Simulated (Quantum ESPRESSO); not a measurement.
# Sb2Se5 (P6/mmm) in Quantum ESPRESSO: reference runs

How does Sb2Se5 come out in PBE? The cell is run as given.

All numbers are computed with Quantum ESPRESSO 7.5; they aren't measurements. Logs are shortened: lines on timing, memory, paths and dates and some standing lists are left out, and cuts for length are marked.

## 1. The structure

The structure is hexagonal, space group P6/mmm (No. 191). Conventional cell: a = 5.124 Å, b = 5.124 Å, c = 9.110 Å, α = 90.00°, β = 90.00°, γ = 120.00°. Sb (site symmetry 6mm) has 1 Se at 1.88 Å as nearest neighbours. Around Se (site symmetry mmm) lie 6 Se at 2.56 Å. Around Se (site symmetry 6/mmm) lie 2 Sb at 1.88 Å. Se (site symmetry 6/mmm) is surrounded by 6 Se at 2.56 Å and 2 Sb at 2.67 Å.

The cell was built by a generator and needn't be a form met in nature.

## 2. Single point, PBE

pw.in reads:

```
&CONTROL
  calculation = 'scf'
  prefix = 'pwscf'
  outdir = './tmp'
  pseudo_dir = './pseudo'
  tprnfor = .true.
  tstress = .true.
  disk_io = 'nowf'
/
&SYSTEM
  ibrav = 0
  nat = 7
  ntyp = 2
  ecutwfc = 55
  ecutrho = 440
  nbnd = 40
  occupations = 'smearing'
  smearing = 'fd'
  degauss = 0.00367493
/
&ELECTRONS
  conv_thr = 1.4d-09
  electron_maxstep = 120
  mixing_beta = 0.5
/
ATOMIC_SPECIES
Sb   121.7600 sb_pbe_v1.4.uspp.F.UPF
Se    78.9710 Se_pbe_v1.uspp.F.UPF
CELL_PARAMETERS angstrom
   5.1241260700    0.0000000000    0.0000000000
  -2.5620630300    4.4376233500    0.0000000000
   0.0000000000    0.0000000000    9.1101114200
ATOMIC_POSITIONS crystal
Sb     0.0000000000    0.0000000000    0.7067469700
Sb     0.0000000000    0.0000000000    0.2932530300
Se     0.5000000000    0.0000000000    0.0000000000
Se     0.0000000000    0.5000000000    0.0000000000
Se     0.5000000000    0.5000000000    0.0000000000
Se     0.0000000000    0.0000000000    0.5000000000
Se     0.0000000000    0.0000000000    0.0000000000
K_POINTS automatic
6 6 3 0 0 0
```

Potentials or basis: SSSP 1.3 efficiency PBE.

On the command line:

```console
> OMP_NUM_THREADS=1 pw.x -in pw.in > pw.out
```

pw.out:

```text
This program is part of the open-source Quantum ESPRESSO suite
     for quantum simulation of materials; please cite
         "P. Giannozzi et al., J. Phys.:Condens. Matter 21 395502 (2009);
         "P. Giannozzi et al., J. Phys.:Condens. Matter 29 465901 (2017);
         "P. Giannozzi et al., J. Chem. Phys. 152 154105 (2020);
     in publications or presentations arising from this work. More details at

     Message from routine setup:
     using ibrav=0 with symmetry is DISCOURAGED, use correct ibrav instead

     G-vector sticks info
     --------------------
     sticks:   dense  smooth     PW     G-vecs:    dense   smooth      PW
     Sum        2839    1417    397               217921    77121   11455

     Using Slab Decomposition

     bravais-lattice index     =            0
     lattice parameter (alat)  =       9.6832  a.u.
     unit-cell volume          =    1397.9464 (a.u.)^3
     number of atoms/cell      =            7
     number of atomic types    =            2
     number of electrons       =        60.00
     number of Kohn-Sham states=           40
     kinetic-energy cutoff     =      55.0000  Ry
     charge density cutoff     =     440.0000  Ry
     scf convergence threshold =      1.4E-09
     mixing beta               =       0.5000
     number of iterations used =            8  plain     mixing
     Exchange-correlation= SLA  PW   PBE  PBE
                           (   1   4   3   4   0   0   0)

     celldm(1)=   9.683195  celldm(2)=   0.000000  celldm(3)=   0.000000
     celldm(4)=   0.000000  celldm(5)=   0.000000  celldm(6)=   0.000000

     crystal axes: (cart. coord. in units of alat)
               a(1) = (   1.000000   0.000000   0.000000 )
               a(2) = (  -0.500000   0.866025   0.000000 )
               a(3) = (   0.000000   0.000000   1.777886 )

     reciprocal axes: (cart. coord. in units 2 pi/alat)
               b(1) = (  1.000000  0.577350 -0.000000 )
               b(2) = (  0.000000  1.154701  0.000000 )
               b(3) = (  0.000000 -0.000000  0.562466 )

     PseudoPot. # 1 for Sb read from file:
     sb_pbe_v1.4.uspp.F.UPF
     Pseudo is Ultrasoft + core correction, Zval = 15.0
     Generated by new atomic code, or converted to UPF format
     Using radial grid of  891 points,  6 beta functions with:
                l(1) =   0
                l(2) =   0
                l(3) =   1
                l(4) =   1
                l(5) =   2
                l(6) =   2
     Q(r) pseudized with  8 coefficients,  rinner =    1.350   1.350   1.350
                                                       1.350   1.350

     PseudoPot. # 2 for Se read from file:
     Se_pbe_v1.uspp.F.UPF
     Pseudo is Ultrasoft + core correction, Zval =  6.0
     Generated by new atomic code, or converted to UPF format
     Using radial grid of  877 points,  6 beta functions with:
                l(1) =   0
                l(2) =   0
                l(3) =   1
                l(4) =   1
                l(5) =   2
                l(6) =   2
     Q(r) pseudized with  8 coefficients,  rinner =    1.300   1.300   1.300
                                                       1.300   1.300

     atomic species   valence    mass     pseudopotential
     Sb               15.00   121.76000     Sb( 1.00)
     Se                6.00    78.97100     Se( 1.00)

     24 Sym. Ops., with inversion, found

   Cartesian axes

     site n.     atom                  positions (alat units)
         1        Sb     tau(   1) = (   0.0000000   0.0000000   1.2565155  )
         2        Sb     tau(   2) = (   0.0000000   0.0000000   0.5213704  )
         3        Se     tau(   3) = (   0.5000000   0.0000000   0.0000000  )
         4        Se     tau(   4) = (  -0.2500000   0.4330127   0.0000000  )
         5        Se     tau(   5) = (   0.2500000   0.4330127   0.0000000  )
         6        Se     tau(   6) = (   0.0000000   0.0000000   0.8889429  )
         7        Se     tau(   7) = (   0.0000000   0.0000000   0.0000000  )

     number of k points=    14  Fermi-Dirac smearing, width (Ry)=  0.0037
                       cart. coord. in units 2pi/alat
        k(    1) = (   0.0000000   0.0000000   0.0000000), wk =   0.0185185
        k(    2) = (   0.0000000   0.0000000   0.1874886), wk =   0.0370370
        k(    3) = (   0.0000000   0.1924501   0.0000000), wk =   0.1111111
        k(    4) = (   0.0000000   0.1924501   0.1874886), wk =   0.2222222
        k(    5) = (   0.0000000   0.3849002   0.0000000), wk =   0.1111111
        k(    6) = (   0.0000000   0.3849002   0.1874886), wk =   0.2222222
        k(    7) = (   0.0000000  -0.5773503   0.0000000), wk =   0.0555556
        k(    8) = (   0.0000000  -0.5773503   0.1874886), wk =   0.1111111
        k(    9) = (   0.1666667   0.2886751   0.0000000), wk =   0.1111111
        k(   10) = (   0.1666667   0.2886751   0.1874886), wk =   0.2222222
        k(   11) = (   0.1666667   0.4811252   0.0000000), wk =   0.2222222
        k(   12) = (   0.1666667   0.4811252   0.1874886), wk =   0.4444444
        k(   13) = (   0.3333333   0.5773503   0.0000000), wk =   0.0370370
        k(   14) = (   0.3333333   0.5773503   0.1874886), wk =   0.0740741

     Dense  grid:   217921 G-vectors     FFT dimensions: (  72,  72, 120)

     Smooth grid:    77121 G-vectors     FFT dimensions: (  45,  45,  81)

     Initial potential from superposition of free atoms

     starting charge      57.9996, renormalised to      60.0000
     Starting wfcs are   38 randomized atomic wfcs +    2 random wfcs

     Self-consistent Calculation

     iteration #  1     ecut=    55.00 Ry     beta= 0.50
     Davidson diagonalization with overlap
     ethr =  1.00E-02,  avg # of iterations =  8.8

     total energy              =    -585.62335151 Ry
     estimated scf accuracy    <       2.18019551 Ry

     iteration #  2     ecut=    55.00 Ry     beta= 0.50
     Davidson diagonalization with overlap
     ethr =  3.63E-03,  avg # of iterations =  4.5

     total energy              =    -585.30010641 Ry
     estimated scf accuracy    <       9.33151755 Ry

     iteration #  3     ecut=    55.00 Ry     beta= 0.50
     Davidson diagonalization with overlap
     ethr =  3.63E-03,  avg # of iterations =  2.6
[... 36 lines left out ...]
     total energy              =    -586.64942032 Ry
     estimated scf accuracy    <       0.00001471 Ry

     iteration #  9     ecut=    55.00 Ry     beta= 0.50
     Davidson diagonalization with overlap
     ethr =  2.45E-08,  avg # of iterations =  2.4

     total energy              =    -586.64942200 Ry
     estimated scf accuracy    <       0.00000073 Ry

     iteration # 10     ecut=    55.00 Ry     beta= 0.50
     Davidson diagonalization with overlap
     c_bands:  1 eigenvalues not converged
     ethr =  1.22E-09,  avg # of iterations =  5.6

     total energy              =    -586.64942284 Ry
     estimated scf accuracy    <       0.00000030 Ry

     iteration # 11     ecut=    55.00 Ry     beta= 0.50
     Davidson diagonalization with overlap
     ethr =  5.02E-10,  avg # of iterations =  2.0

     total energy              =    -586.64942288 Ry
     estimated scf accuracy    <          4.9E-09 Ry

     iteration # 12     ecut=    55.00 Ry     beta= 0.50
     Davidson diagonalization with overlap
     ethr =  8.24E-12,  avg # of iterations =  5.3

     End of self-consistent calculation

          k = 0.0000 0.0000 0.0000 (  9701 PWs)   bands (ev):

   -23.8731 -23.8115 -23.2287 -23.2287 -23.1983 -23.1983 -22.8291 -22.8291
   -22.8290 -22.8290 -12.1077 -11.1046  -6.6354  -5.8520  -5.8520  -5.8119
    -2.8548  -2.8548  -2.5089  -1.4033   0.0812   1.0122   1.0122   2.9009
     5.2411   5.2411   5.3118   5.3118   6.7166   8.2073   8.2073   8.4535
     8.5400   8.7456   8.7456  10.3928  11.0318  11.0318  11.1617  11.4808

          k = 0.0000 0.0000 0.1875 (  9652 PWs)   bands (ev):

   -23.8724 -23.8122 -23.2286 -23.2286 -23.1984 -23.1984 -22.8291 -22.8291
   -22.8290 -22.8290 -12.1065 -11.1088  -6.6803  -5.8520  -5.8520  -5.6359
    -2.8523  -2.8523  -2.5089  -2.2560   0.9844   0.9844   1.5452   2.8307
     5.1476   5.2398   5.2398   5.5973   5.5973   7.7344   7.7344   8.4126
     8.4126   8.5400   8.6404  10.7517  11.1349  11.6327  11.6327  12.2272

          k = 0.0000 0.1925 0.0000 (  9670 PWs)   bands (ev):
[... 17 lines left out ...]
   -23.8730 -23.8114 -23.2288 -23.2288 -23.1984 -23.1983 -22.8291 -22.8289
   -22.8289 -22.8287 -11.3219 -11.0784  -8.9001  -6.8348  -6.4950  -5.7617
    -1.0107  -0.7644  -0.7245   0.2302   0.6960   0.9523   1.6245   1.9732
     4.0504   4.2782   4.4041   4.5200   5.5477   6.2043   7.0076   7.4231
     8.2660   8.2959   9.2467   9.6001  10.7092  11.2556  11.3524  11.9115

          k = 0.0000 0.3849 0.1875 (  9635 PWs)   bands (ev):

   -23.8724 -23.8121 -23.2287 -23.2286 -23.1985 -23.1984 -22.8291 -22.8290
   -22.8289 -22.8287 -11.3133 -11.0900  -8.9035  -6.8504  -6.4949  -5.6286
    -1.9527  -0.7569  -0.6667   0.6136   0.9104   1.4790   1.8065   2.3472
     3.9634   4.3358   4.4926   4.6153   5.0675   5.3718   5.7736   8.0305
     8.2948   8.3486   9.2221   9.7510  10.9965  11.3478  11.5865  12.5587

          k = 0.0000-0.5774 0.0000 (  9644 PWs)   bands (ev):

   -23.8730 -23.8114 -23.2289 -23.2288 -23.1984 -23.1983 -22.8291 -22.8289
   -22.8288 -22.8287 -11.0946 -10.5144 -10.0450  -6.9767  -6.6464  -5.7448
    -0.8249   0.0540   0.3890   0.5864   0.7898   0.9805   1.6013   2.7455
     2.9504   3.8960   4.1314   4.8064   4.8908   5.4940   6.3113   7.0235
     7.2065   8.2393   9.5709  10.0161  10.3227  10.7716  12.2304  12.3322

          k = 0.0000-0.5774 0.1875 (  9614 PWs)   bands (ev):

   -23.8724 -23.8121 -23.2288 -23.2287 -23.1985 -23.1984 -22.8291 -22.8289
   -22.8288 -22.8287 -11.0901 -10.5242 -10.0449  -6.9905  -6.6462  -5.6187
    -1.8252   0.4277   0.4800   0.5639   0.9001   1.8754   2.0283   2.7052
     2.9504   3.7742   4.4695   4.6793   4.8727   5.0564   5.3396   5.7490
     7.9848   8.5110   9.7566   9.9986  10.3227  11.5034  12.1509  12.6935

          k = 0.1667 0.2887 0.0000 (  9655 PWs)   bands (ev):

   -23.8731 -23.8114 -23.2288 -23.2288 -23.1984 -23.1983 -22.8291 -22.8289
   -22.8289 -22.8288 -11.5123 -11.0873  -8.1662  -7.7057  -5.7702  -5.5965
    -2.1116  -1.0912  -0.1746   0.3596   0.3918   0.8023   0.9460   2.2196
     3.6560   4.2130   4.8508   5.7757   5.8756   6.9994   7.2742   7.3091
     7.6813   8.2865   9.4004   9.8061  10.7304  10.7720  11.1892  12.2047

          k = 0.1667 0.2887 0.1875 (  9635 PWs)   bands (ev):

   -23.8724 -23.8121 -23.2287 -23.2286 -23.1985 -23.1984 -22.8291 -22.8289
   -22.8289 -22.8288 -11.5082 -11.0943  -8.1742  -7.7057  -5.7438  -5.4970
    -2.1090  -2.0097   0.0338   0.3673   0.7107   0.8985   1.6950   2.5003
     3.8356   4.1815   4.6687   5.4155   5.4877   5.5731   7.3350   7.4051
     8.1110   8.1198   9.4619   9.7917  10.6184  11.1625  11.8139  12.1431
[... 19 lines left out ...]
   -23.8730 -23.8114 -23.2288 -23.2288 -23.1984 -23.1984 -22.8289 -22.8289
   -22.8288 -22.8288 -11.0892 -10.1086  -9.4447  -9.4447  -5.7364  -4.7646
    -0.7410  -0.2369  -0.2369   0.2338   0.7442   0.7442   2.1514   2.1514
     4.4200   4.4591   4.4591   5.6256   5.6520   5.6520   6.7728   6.7728
     7.0909   7.1441   7.5770   7.5770  10.8348  11.2083  11.2083  12.1573

          k = 0.3333 0.5774 0.1875 (  9615 PWs)   bands (ev):

   -23.8723 -23.8121 -23.2287 -23.2287 -23.1985 -23.1985 -22.8289 -22.8289
   -22.8288 -22.8288 -11.0867 -10.1181  -9.4447  -9.4447  -5.6480  -4.7366
    -1.7639  -0.2245  -0.2245   0.6502   0.6502   1.9990   2.3820   2.3820
     4.3800   4.4065   4.4065   4.9820   5.1833   5.1833   5.9979   6.8479
     6.8479   7.0909   8.1302   8.1302  10.9262  10.9262  12.4722  12.5759

     the Fermi energy is     6.0076 ev

!    total energy              =    -586.64942289 Ry
     estimated scf accuracy    <          4.2E-10 Ry
     smearing contrib. (-TS)   =      -0.00097641 Ry
     internal energy E=F+TS    =    -586.64844648 Ry

     The total energy is F=E-TS. E is the sum of the following terms:
     one-electron contribution =    -280.18401151 Ry
     hartree contribution      =     167.15811274 Ry
     xc contribution           =    -237.84057650 Ry
     ewald contribution        =    -235.78197121 Ry

     convergence has been achieved in  12 iterations

     Forces acting on atoms (cartesian axes, Ry/au):

     atom    1 type  1   force =     0.00000000   -0.00000000    0.91208273
     atom    2 type  1   force =    -0.00000000    0.00000000   -0.91208273
     atom    3 type  2   force =     0.00000000   -0.00000000    0.00000000
     atom    4 type  2   force =    -0.00000000    0.00000000    0.00000000
     atom    5 type  2   force =     0.00000000    0.00000000    0.00000000
     atom    6 type  2   force =     0.00000000    0.00000000    0.00000000
     atom    7 type  2   force =     0.00000000    0.00000000    0.00000000

     Total force =     1.289880     Total SCF correction =     0.000156

     Computing stress (Cartesian axis) and pressure

          total   stress  (Ry/bohr**3)                   (kbar)     P=      379.13
   0.00101117  -0.00000000   0.00000000          148.75       -0.00        0.00
  -0.00000000   0.00101117   0.00000000           -0.00      148.75        0.00
   0.00000000   0.00000000   0.00570950            0.00        0.00      839.90

=------------------------------------------------------------------------------=
   JOB DONE.
=------------------------------------------------------------------------------=
```

Wall time 2.1 min (1 thread of AMD EPYC 9R14 (Zen 4), shared host); peak memory 0.87 GiB.

Results:

| Item | Value |
| --- | --- |
| Free energy | -7981.7720 eV |
| Pressure | 37.9 GPa |
| Largest force | 23.451 eV/Å |
| Band gap on the k mesh | none (metal or under the smearing width) |

Forces on the atoms (eV/Å):
```
Sb    0.000   0.000  23.451
Sb    0.000   0.000 -23.451
Se    0.000   0.000   0.000
Se    0.000   0.000   0.000
Se    0.000   0.000   0.000
Se    0.000   0.000   0.000
Se    0.000   0.000   0.000
```

Caveat: the pressure on the cell as given is tens of GPa; forces of over 1 eV/Å show positions far from the minimum, so gaps and moduli don't describe the material at rest.
